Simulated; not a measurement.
# Zn4SeS3: properties of a relaxed candidate

This session takes a relaxed cell of Zn4SeS3 and sets out to see whether it has a gap, which orbitals make up the states near it and how charge is shared, tighten the relaxation, compute its phonons and locate the band edges and the effective masses.

Computed with an electronic-structure code (DFT PBE, scalar-relativistic, plane waves, PAW, unless a step's input says otherwise).

## Step 1: The starting structure

The structure is tetragonal, space group P-4m2 (No. 115). The conventional cell has a = 3.901 Å, b = 3.901 Å, c = 11.028 Å, α = 90.00°, β = 90.00°, γ = 90.00°. Around Zn (site symmetry 2mm) lie 4 S at 2.37 Å. Around Zn (site symmetry 2mm) lie 2 S at 2.37 Å and 2 Se at 2.45 Å. Around Se (site symmetry -4m2) lie 4 Zn at 2.45 Å. Around S (site symmetry -4m2) lie 4 Zn at 2.37 Å. S (site symmetry 2mm) is surrounded by 4 Zn at 2.37 Å.

As a file:

```cif
data_structure
_symmetry_space_group_name_H-M 'P-4m2'
_symmetry_Int_Tables_number 115
_cell_length_a 3.9006
_cell_length_b 3.9006
_cell_length_c 11.0276
_cell_angle_alpha 90.000
_cell_angle_beta 90.000
_cell_angle_gamma 90.000
_cell_volume 167.78
loop_
_atom_site_label
_atom_site_type_symbol
_atom_site_symmetry_multiplicity
_atom_site_Wyckoff_symbol
_atom_site_fract_x
_atom_site_fract_y
_atom_site_fract_z
_atom_site_occupancy
Zn1 Zn 2 g 0.50000 0.00000 0.87852 1
Zn2 Zn 2 g 0.50000 0.00000 0.36488 1
Se1 Se 1 d 0.00000 0.00000 0.50000 1
S1 S 1 a 0.00000 0.00000 0.00000 1
S2 S 2 f 0.50000 0.50000 0.24318 1
```

The cell was relaxed beforehand at this level, from a generated guess; it needn't be the stable form of this composition. At a tolerance of 0.02 Å it has space group P-4m2 (No. 115); it has 20.97 Å³/atom, an uncorrected energy of -0.79 eV/atom over the elements.

## Step 2: Bands, states and charges

Contents of input.yaml:

```yaml
crystal:
  lattice:
    - [3.9006318763, 0.0, 0.0]
    - [0.0, 3.9006318763, 0.0]
    - [0.0, 0.0, 11.027612173]
  atoms:
    - { symbol: Zn, position: [0.5, 0.0, 0.8785221039] }
    - { symbol: Zn, position: [0.0, 0.5, 0.1214778961] }
    - { symbol: Zn, position: [0.5, 0.0, 0.3648750946] }
    - { symbol: Zn, position: [0.0, 0.5, 0.6351249054] }
    - { symbol: Se, position: [0.0, 0.0, 0.5] }
    - { symbol: S, position: [0.0, 0.0, 0.0] }
    - { symbol: S, position: [0.5, 0.5, 0.2431812904] }
    - { symbol: S, position: [0.5, 0.5, 0.7568187096] }
basis:
  ecutwfc: 420
kpoints:
  mp_grid: { grid: [8, 8, 4] }
  band_path:
    path:
      - [[0.0, 0.0, 0.0], [0.0, 0.5, 0.0], [0.5, 0.5, 0.0], [0.0, 0.0, 0.0], [0.0, 0.0, 0.5], [0.0, 0.5, 0.5], [0.5, 0.5, 0.5], [0.0, 0.0, 0.5]]
      - [[0.0, 0.5, 0.0], [0.0, 0.5, 0.5]]
      - [[0.5, 0.5, 0.0], [0.5, 0.5, 0.5]]
    npoints: 14
hamiltonian:
  xc: pbe
scf:
  occupations: { method: gaussian, width: 0.02 }
  n_extra_bands: 20
output:
  forces: true
  stress: true
  eigenvalues: true
  populations: true
  dos: { projected: true, de: 0.02, nscf_kmesh: { grid: [12, 12, 6] } }
  bader: true
  write_density: true
  write_potential: true
  elf: true
  volumetric_format: npy
```

The run is started by

```console
dft run input.yaml --threads 1 --pin off --max-ram 2560MiB --backend cpu --events-out ev --progress --plain --runs-dir out
```

Standard output:

```text
Warning: RAYON_NUM_THREADS=1 ignored (pool sized by the plan → 1); use --threads N
scf.n_extra_bands = 20 over 41 filled bands (N_el = 82.0): the run solves 61 bands
Engine: dft, x86_64-unknown-linux-gnu
Pseudopotentials: kind: paw
Pseudopotential: Zn, paw, valence charge 12, recommended cutoff 420 eV (normal), Zn.paw
Pseudopotential: Se, paw, valence charge 16, recommended cutoff 420 eV (normal), Se.paw
Pseudopotential: S, paw, valence charge 6, recommended cutoff 420 eV (normal), S.paw
Functional definition: PBE
  parameter kappa = 0.804
  parameter beta = 0.06672455060314922
  exchange = pbe_x(kappa = kappa, mu = beta*pi^2/3)
  correlation = pbe_c(beta = beta)
Crystal: 8 atoms, lattice volume = 167.784 Å³
Basis set: ecut = 420 eV, 3325 PW (Γ), exchange–correlation on 54×54×150 points (8 copies of the dense FFT grid, shifted against one another)
Bands: 61, of which v1, the nominal top of the filled ones, is band 41 counted from 1 (40 counted from 0)
Symmetry: 8 space group operations
Space group: P-4m2 (ITA 115), of the structure as read, at distance tolerance 5.5e-5 Å
k-points: 45 of 256 (time reversal used)
Non-local potential: Zn, projectors of the file, l = 0: 2, l = 1: 2, l = 2: 3, l = 3: 1
Non-local potential: Se, projectors of the file, l = 0: 2, l = 1: 2, l = 2: 3, l = 3: 1
Non-local potential: S, projectors of the file, l = 0: 2, l = 1: 2, l = 2: 2
PAW form: soft (Blöchl's): semilocal exchange-correlation on the pseudo side does not see the compensation charge
PAW one-centre angular grid: Zn, 590 points (default); XC on 64 Gauss nodes
PAW one-centre angular grid: Se, 590 points (default); XC on 64 Gauss nodes
PAW one-centre angular grid: S, 110 points (default); XC on 64 Gauss nodes
Initial density: superposition of atomic densities (neutral atoms: chi_scale 0, normalization atom), corrected by the library's trained network
Initial wavefunctions: pseudopotential atomic-orbital guess
Functional: x = pbe(κ = 0.804, μ = 0.2195149727645171), c = pbe(β = 0.06672455060314922)
SCF iter   1: F=—  HF=-21457.684333 eV  |F-HF|=—  |Δ(HF+E_count)|=         —  Δρ=7.01e-4  dr2=1.81e-3  ethr=1.77e-3  ⟨swp⟩=6.8  Hψ=12828  notcnv=0  defer=173
preconditioner: auto → Resta (q_TF=auto, 2.421 Å⁻¹)  ε∞=4.6  [insulator: Δε(μ)=1.683 eV  Ē_g=12.840 eV  σ=0.020 eV  W_gap=1.00  n_scr=48 (ndim 8)  ℏωp=24.3 eV  f_vac=0.053  D(μ)=0.00/eV (n_scr^D=0)  ε∞_Penn≈4.6]
SCF iter   2: F=—  HF=-21457.684247 eV  |F-HF|=—  |Δ(HF+E_count)|=   8.59e-5  Δρ=4.63e-4  dr2=5.22e-4  ethr=2.21e-6  ⟨swp⟩=2.1  Hψ=4940  notcnv=0  defer=466
SCF iter   3: F=—  HF=-21457.684360 eV  |F-HF|=—  |Δ(HF+E_count)|=   1.12e-4  Δρ=3.21e-4  dr2=8.85e-5  ethr=6.36e-7  ⟨swp⟩=2.0  Hψ=3968  notcnv=0  defer=466
SCF iter   4: F=—  HF=-21457.684300 eV  |F-HF|=—  |Δ(HF+E_count)|=   5.97e-5  Δρ=8.81e-5  dr2=1.26e-5  ethr=1.08e-7  ⟨swp⟩=2.0  Hψ=3961  notcnv=0  defer=466
SCF iter   5: F=—  HF=-21457.684241 eV  |F-HF|=—  |Δ(HF+E_count)|=   5.89e-5  Δρ=3.77e-5  dr2=3.11e-6  ethr=1.54e-8  ⟨swp⟩=2.0  Hψ=3964  notcnv=0  defer=466
SCF iter   6: F=—  HF=-21457.684244 eV  |F-HF|=—  |Δ(HF+E_count)|=   2.82e-6  Δρ=1.79e-5  dr2=8.69e-7  ethr=3.79e-9  ⟨swp⟩=2.0  Hψ=3964  notcnv=0  defer=466
SCF iter   7: F=—  HF=-21457.684245 eV  |F-HF|=—  |Δ(HF+E_count)|=   9.96e-7  Δρ=5.95e-6  dr2=1.11e-7  ethr=1.06e-9  ⟨swp⟩=2.0  Hψ=3964  notcnv=0  defer=466
SCF iter   8: F=-21457.684245 eV  HF=-21457.684245 eV  |F-HF|=9.85e-9  |Δ(HF+E_count)|=   1.79e-7  Δρ=1.61e-6  dr2=6.75e-9  ethr=1.22e-10  ⟨swp⟩=15.2  Hψ=20794  notcnv=0
SCF 1 converged in 8 iterations: F = -21457.684245 eV  dr2 = 6.75e-9
NSCF: frozen V_eff on 129 k-points
NSCF: frozen V_eff on 112 k-points
SCF converged after 8 iterations
Free energy (F): -21457.684245 eV
Harris-Foulkes:  -21457.684245 eV  (|F-HF|=9.85e-9)
Internal energy: -21457.684245 eV  (E = F + TS)
E sigma→0 (E₀):  -21457.684245 eV
Fermi energy:    6.670037 eV
--- Per-component energies (eV) ---
  E_band       = -387.754388
  E_kinetic    = 962.637727
  E_local      = -11091.546688  (includes V_loc(G=0)·N_el)
  E_nonlocal   = 1947.361233
  E_hartree    = 4873.987801
  E_xc         = -943.326236
  E_vxc        = -567.102702  (∫ρ·V_xc dr)
  E_paw        = -11025.976831  (= ΣΔE_a)
  E_vpaw       = -1387.077187  (= ΣTr[D̂ρ^β])
  E_aug_tail   = -0.001972  (compensation charges beyond the density's cutoff)
  E_ewald      = -6180.819280
  E_smearing   = -0.000000  (= −TS)
  E_closure    = -0.000000  (closes the sum)
  Σ components = -21457.684245   (vs F -21457.684245, Δ=0.00e0)
--- Forces (eV/Å), atoms counted from 1 ---
  atom   1  Zn     0.00000000     0.00000000     0.00074849
  atom   2  Zn     0.00000000     0.00000000    -0.00074849
  atom   3  Zn     0.00000000     0.00000000    -0.00104572
  atom   4  Zn     0.00000000     0.00000000     0.00104572
  atom   5  Se    -0.00000000     0.00000000     0.00000000
  atom   6  S     -0.00000000     0.00000000     0.00000000
  atom   7  S     -0.00000000     0.00000000     0.00041004
  atom   8  S     -0.00000000     0.00000000    -0.00041004
  max |Σ_I F_I| component: 6.51e-19 eV/Å
--- Stress (GPa, compression-positive) ---
        0.002001       0.000000      -0.000000
        0.000000       0.002001       0.000000
       -0.000000       0.000000      -0.001264
  P = ⅓ Tr σ = 0.0009 GPa (0.009 kbar)
--- Band table (eV; the first three rows and the last of 45) ---
  k-point 0: bands = ["-40.7222", "-40.7214", "-40.7214", "-40.7056", "-40.7014", "-7.2591", "-6.7474", "-6.7270", "-6.1227", "-0.6015", "-0.5905", "-0.5663", "-0.5663", "-0.5637", "-0.4896", "-0.4435", "-0.4435", "-0.3941", "-0.3941", "-0.2435", "-0.2435", "-0.1575", "-0.1329", "-0.1210", "-0.1133", "-0.0881", "-0.0714", "-0.0486", "0.0883", "1.2380", "3.1263", "3.1327", "3.5598", "3.5598", "4.3863", "4.3863", "4.7258", "4.7258", "5.7332", "5.8217", "5.8217", "7.5182", "9.0984", "9.5950", "9.9492", "9.9917", "10.2176", "10.3043", "11.9983", "11.9983", "12.0165", "14.0660", "14.0660", "14.0776", "14.0776", "14.3261", "14.4379", "16.4898", "16.9033", "17.1301", "17.2840"]
  k-point 1: bands = ["-40.7222", "-40.7214", "-40.7214", "-40.7056", "-40.7014", "-7.2233", "-6.9436", "-6.5159", "-6.1738", "-0.5995", "-0.5864", "-0.5668", "-0.5607", "-0.5607", "-0.4895", "-0.4723", "-0.4723", "-0.3581", "-0.3581", "-0.2567", "-0.2567", "-0.1475", "-0.1222", "-0.1199", "-0.1170", "-0.0926", "-0.0658", "-0.0508", "0.0270", "1.4212", "2.4592", "3.6123", "3.6123", "3.8548", "4.1712", "4.1712", "4.9705", "4.9705", "5.3400", "5.7327", "5.7327", "7.9461", "9.1669", "9.4967", "9.6106", "9.8524", "10.0793", "10.7474", "11.8050", "12.1591", "12.1591", "13.2666", "13.2666", "14.6660", "14.7621", "14.9745", "14.9745", "16.1671", "16.6967", "16.8396", "16.8396"]
  k-point 2: bands = ["-40.7222", "-40.7214", "-40.7214", "-40.7056", "-40.7014", "-7.1423", "-7.0840", "-6.3246", "-6.3063", "-0.5974", "-0.5794", "-0.5728", "-0.5532", "-0.5532", "-0.4929", "-0.4929", "-0.4894", "-0.3227", "-0.3227", "-0.2792", "-0.2792", "-0.1319", "-0.1260", "-0.1186", "-0.0962", "-0.0823", "-0.0584", "-0.0581", "-0.0561", "1.8324", "1.9072", "3.6947", "3.6947", "3.9980", "3.9980", "4.5816", "4.6445", "5.1909", "5.1909", "5.5965", "5.5965", "8.6907", "8.8039", "9.3296", "9.4276", "9.8347", "9.9741", "11.2692", "11.3493", "12.5924", "12.5924", "12.6209", "12.6209", "15.3476", "15.3982", "15.6659", "15.6946", "15.8937", "15.8937", "15.9687", "15.9687"]
  k-point 44: bands = ["-40.7219", "-40.7215", "-40.7215", "-40.7050", "-40.7016", "-6.1467", "-6.1427", "-6.1409", "-6.0448", "-0.5236", "-0.5236", "-0.4510", "-0.4510", "-0.2934", "-0.2883", "-0.2768", "-0.2608", "-0.2521", "-0.2521", "-0.2074", "-0.2074", "-0.0790", "-0.0790", "-0.0705", "-0.0705", "0.1485", "0.1518", "0.1588", "0.1803", "1.1416", "1.1416", "1.3304", "1.3304", "3.2451", "3.2634", "3.3138", "3.3138", "3.3324", "3.4260", "3.4260", "3.6322", "9.7550", "9.9754", "10.0137", "10.0689", "10.3126", "10.3126", "10.5159", "10.5159", "15.0356", "15.0356", "15.0461", "15.2968", "15.2968", "15.3260", "15.5345", "15.6041", "17.4331", "17.4331", "17.8312", "17.8312"]
--- Löwdin populations: 8 sites ---
  site symbol       q [e]
     0     Zn     10.7316
     1     Zn     10.7316
     2     Zn     10.7467
     3     Zn     10.7467
     4     Se     17.0468
     5      S      7.0758
     6      S      7.0727
     7      S      7.0727
  spilling = 0.009457 (of n_electrons = 82.000000)
--- Bader charges: 8 sites ---
  site symbol  charge [e]  shift [e]
     0     Zn      0.8876     0.0024
     1     Zn      0.8876     0.0024
     2     Zn      0.8180     0.0013
     3     Zn      0.8180     0.0013
     4     Se     -0.7509     0.0002
     5      S     -0.8884     0.0025
     6      S     -0.8860     0.0024
     7      S     -0.8860     0.0024
  estimated error of the sums over rays = 3.7e-4 e
```

Run time: 2.7 min. Hardware: 1 thread of Intel Xeon 6975P-C (Granite Rapids), shared host; peak memory 0.99 GiB.

By site:

| atom | Löwdin electrons | Bader charge (e) | Bader volume (Å³) |
| --- | --- | --- | --- |
| Zn1 | 10.73 | +0.89 | 14.2 |
| Zn2 | 10.73 | +0.89 | 14.2 |
| Zn3 | 10.75 | +0.82 | 14.7 |
| Zn4 | 10.75 | +0.82 | 14.7 |
| Se5 | 17.05 | -0.75 | 30.0 |
| S6 | 7.08 | -0.89 | 26.6 |
| S7 | 7.07 | -0.89 | 26.7 |
| S8 | 7.07 | -0.89 | 26.7 |

The Löwdin counts miss 0.78 of the 82 electrons, which the atomic orbitals do not span, so they are no charges.

From bands.tsv, the levels nearest the gap at the path's corners, in eV from the valence-band top:

```tsv
point	band 38	band 39	band 40	band 41	band 42	band 43	band 44	band 45
Γ	-1.10	-0.09	0.00	0.00	1.70	3.28	3.77	4.13
X	-1.09	-0.94	-0.89	-0.35	2.92	3.02	4.39	4.60
M	-2.30	-2.18	-2.18	-2.03	3.15	3.39	3.83	3.83
Γ	-1.10	-0.09	0.00	0.00	1.70	3.28	3.77	4.13
Z	-0.63	-0.63	-0.23	-0.23	2.87	2.98	3.51	3.61
R	-1.12	-1.12	-1.10	-0.36	3.60	3.71	3.73	3.85
A	-2.49	-2.40	-2.40	-2.19	3.93	4.15	4.19	4.25
Z	-0.63	-0.63	-0.23	-0.23	2.87	2.98	3.51	3.61
X	-1.09	-0.94	-0.89	-0.35	2.92	3.02	4.39	4.60
R	-1.12	-1.12	-1.10	-0.36	3.60	3.71	3.73	3.85
M	-2.30	-2.18	-2.18	-2.03	3.15	3.39	3.83	3.83
A	-2.49	-2.40	-2.40	-2.19	3.93	4.15	4.19	4.25
```

Highest filled and lowest empty level along the path:

```
distance (1/Å)  highest filled (eV)  lowest empty (eV)
          0.00                 0.00               1.70
          0.23                -0.05               2.53
          0.46                -0.19               3.50
          0.69                -0.33               3.01
          0.92                -0.56               3.12
          1.15                -1.30               4.17
          1.38                -1.90               3.55
          1.61                -2.03               3.15
          1.94                -1.57               3.62
          2.26                -0.79               3.94
          2.59                -0.15               2.23
          2.79                -0.01               1.74
          2.87                -0.07               2.02
          2.95                -0.16               2.45
          3.03                -0.23               2.87
          3.26                -0.22               3.01
          3.49                -0.25               3.11
          3.73                -0.33               3.41
          3.96                -0.53               3.72
          4.19                -1.32               3.99
          4.42                -1.80               3.87
          4.65                -2.19               3.93
          4.97                -1.66               3.97
          5.30                -0.67               4.06
          5.62                -0.15               3.00
          5.80                -0.35               2.92
          5.89                -0.35               3.03
          5.97                -0.36               3.26
          6.05                -0.36               3.56
          6.11                -2.04               3.17
          6.19                -2.08               3.33
          6.27                -2.15               3.62
          6.35                -2.19               3.93
```

Counts of states by energy window (eV from the valence-band top), total and by projection:

```
from  to  total  Zn 4s  Zn 3d  Se 4p  S 3p
  -6  -5  17.35   0.15  16.76   0.07  0.22
  -5  -4   5.15   1.27   0.66   0.67  2.32
  -4  -3   1.99   0.29   0.31   0.25  0.96
  -3  -2   6.11   0.19   0.48   0.98  4.14
  -2  -1   7.44   0.09   0.53   1.61  4.87
  -1   0   3.17   0.02   0.23   1.22  1.59
   0   1   0.00   0.00   0.00   0.00  0.00
   1   2   0.00   0.00   0.00   0.00  0.00
   2   3   0.20   0.11   0.00   0.01  0.03
   3   4   3.19   1.22   0.01   0.14  0.42
   4   5   5.58   1.84   0.02   0.28  0.80
   5   6   4.34   0.72   0.01   0.14  0.39
   6   7   5.09   0.23   0.01   0.07  0.17
```

Below -6 eV lie 41 or so more states.

Density in a lattice plane of the grid's cell (edges 3.90 and 11.03 Å, at 0.000 of the third edge), which holds Zn and Se and S.

Ten even steps from ' ' (-0.03 e/Å³) to '@' (45.31 e/Å³):
```
                
        ++      
        --      
                
                
                
                
                
..              
@@..          ..
..              
        ::      
      ..##..    
                
                
                
                
                
                
                
```
Columns run along the first of these edges and rows up along the second, over one cell in 8 and 20 even steps from the bottom left corner. Atoms in the plane (fractional): Zn at (0.50, 0.88), Zn at (0.50, 0.36), Se at (0.00, 0.50), S at (0.00, 0.00).

ELF in the same plane.

Ten even steps from '0' (0.00) to '9' (0.87):
```
79721279
87200027
22100012
00111110
00011100
00000000
32000002
87410147
78730378
16851586
79822289
87310137
32200022
00121210
00011100
00000000
21000001
87400047
78820288
06941496
```
Columns run along the first of these edges and rows up along the second, over one cell in 8 and 20 even steps from the bottom left corner. Atoms in the plane (fractional): Zn at (0.50, 0.88), Zn at (0.50, 0.36), Se at (0.00, 0.50), S at (0.00, 0.00).

Both are smooth fields of the valence electrons: close to the nuclei they are not physical.

Outside the cores ELF peaks at 0.90 on the S–Zn line, 0.8 Å from S; 0.89 in the shell around S, 0.7 Å from S; 0.83 on the Se–Zn line, 0.9 Å from Se.

## Step 3: A stricter relaxation, on the response runs' mesh and smearing

Contents of input.yaml:

```yaml
crystal:
  lattice:
    - [3.9006318763, 0.0, 0.0]
    - [0.0, 3.9006318763, 0.0]
    - [0.0, 0.0, 11.027612173]
  atoms:
    - { symbol: Zn, position: [0.5, 0.0, 0.8785221039] }
    - { symbol: Zn, position: [0.0, 0.5, 0.1214778961] }
    - { symbol: Zn, position: [0.5, 0.0, 0.3648750946] }
    - { symbol: Zn, position: [0.0, 0.5, 0.6351249054] }
    - { symbol: Se, position: [0.0, 0.0, 0.5] }
    - { symbol: S, position: [0.0, 0.0, 0.0] }
    - { symbol: S, position: [0.5, 0.5, 0.2431812904] }
    - { symbol: S, position: [0.5, 0.5, 0.7568187096] }
basis:
  ecutwfc: 420
kpoints:
  mp_grid: { grid: [8, 8, 4] }
hamiltonian:
  xc: pbe
scf:
  occupations: { method: fixed }
output:
  forces: true
  stress: true
  eigenvalues: true
relax:
  adjacent_minimum: "off"
  f_tol: 0.001
  max_steps: 60
  cell: { stress_tol: 0.01 }
```

The run is started by

```console
dft run input.yaml --threads 1 --pin off --max-ram 2560MiB --backend cpu --events-out ev --progress --plain --runs-dir out
```

Standard output (excerpt; [...] marks lines left out):

```text
Warning: RAYON_NUM_THREADS=1 ignored (pool sized by the plan → 1); use --threads N
[...]
[... 5 set-up lines as earlier in the session ...]
[...]
Crystal: 8 atoms, lattice volume = 167.784 Å³
Basis set: ecut = 420 eV, 3325 PW (Γ), exchange–correlation on 54×54×150 points (8 copies of the dense FFT grid, shifted against one another)
Bands: 50, of which v1, the nominal top of the filled ones, is band 41 counted from 1 (40 counted from 0)
[... 2 set-up lines as earlier in the session ...]
k-points: 45 of 256 (time reversal used)
[...]
  P = ⅓ Tr σ = 0.0001 GPa (0.001 kbar)
--- Band table (eV; the first three rows and the last of 45) ---
[...]
--- Relaxed structure (2 steps of the walk, 2 accepted, 1 SCFs on fresh bases) ---
  F+E_penalty+E_count = -21457.68424583 eV   max|allowed force component| = 3.211e-4 eV/Å   (the final SCF, on the basis selected at the relaxed cell)
  cell:  # Å, volume = 167.7864 Å³
    - [3.9007288448006348, 0.0, 4.256392485439375e-36]
    - [0.0, 3.9007288448006348, 0.0]
    - [1.2033395376448735e-35, 0.0, 11.027199087365782]
  atoms:
    - { symbol: Zn, position: [0.5, 0.0, 0.8785298839787414] }
    - { symbol: Zn, position: [-4.677106915833134e-36, 0.5, 0.12147011602125855] }
    - { symbol: Zn, position: [0.5, 0.0, 0.3648640734497233] }
    - { symbol: Zn, position: [4.966412498255801e-36, 0.5, 0.6351359265502766] }
    - { symbol: Se, position: [5.737894051382917e-36, 0.0, 0.5] }
    - { symbol: S, position: [-1.976921479888232e-36, 0.0, 1.5362037292682008e-22] }
    - { symbol: S, position: [0.5, 0.5, 0.24317426360827474] }
    - { symbol: S, position: [0.5, 0.5, 0.7568257363917251] }
```

It took 54 s on 1 thread of Intel Xeon 6975P-C (Granite Rapids), shared host; peak memory 0.59 GiB.

Step by step:

```csv
step,energy from step 1 (eV/cell),largest force component (eV/Å),pressure (GPa),volume (Å³)
1,0.0000,0.0011,0.00,167.78
2,0.0000,0.0003,0.00,167.79
3,0.0000,0.0003,0.00,167.79
```

Step 1 is the start. Step 3 repeats the geometry before it on a plane-wave basis chosen anew for that cell, so its energy need not be comparable with the rows above.

|  | before | after | change |
| --- | --- | --- | --- |
| a (Å) | 3.901 | 3.901 | 0.0 % |
| b (Å) | 3.901 | 3.901 | 0.0 % |
| c (Å) | 11.028 | 11.027 | 0.0 % |
| volume (Å³/atom) | 20.97 | 20.97 | 0.0 % |
| shortest distance (Å) | 2.366 | 2.366 | 0.0 % |
| space group (0.01 Å) | P-4m2 | P-4m2 | same |

Forces and stress were held to the start's 8 operations: a distortion of lower symmetry was not tested.

(Part 1 of 2 ends here.)
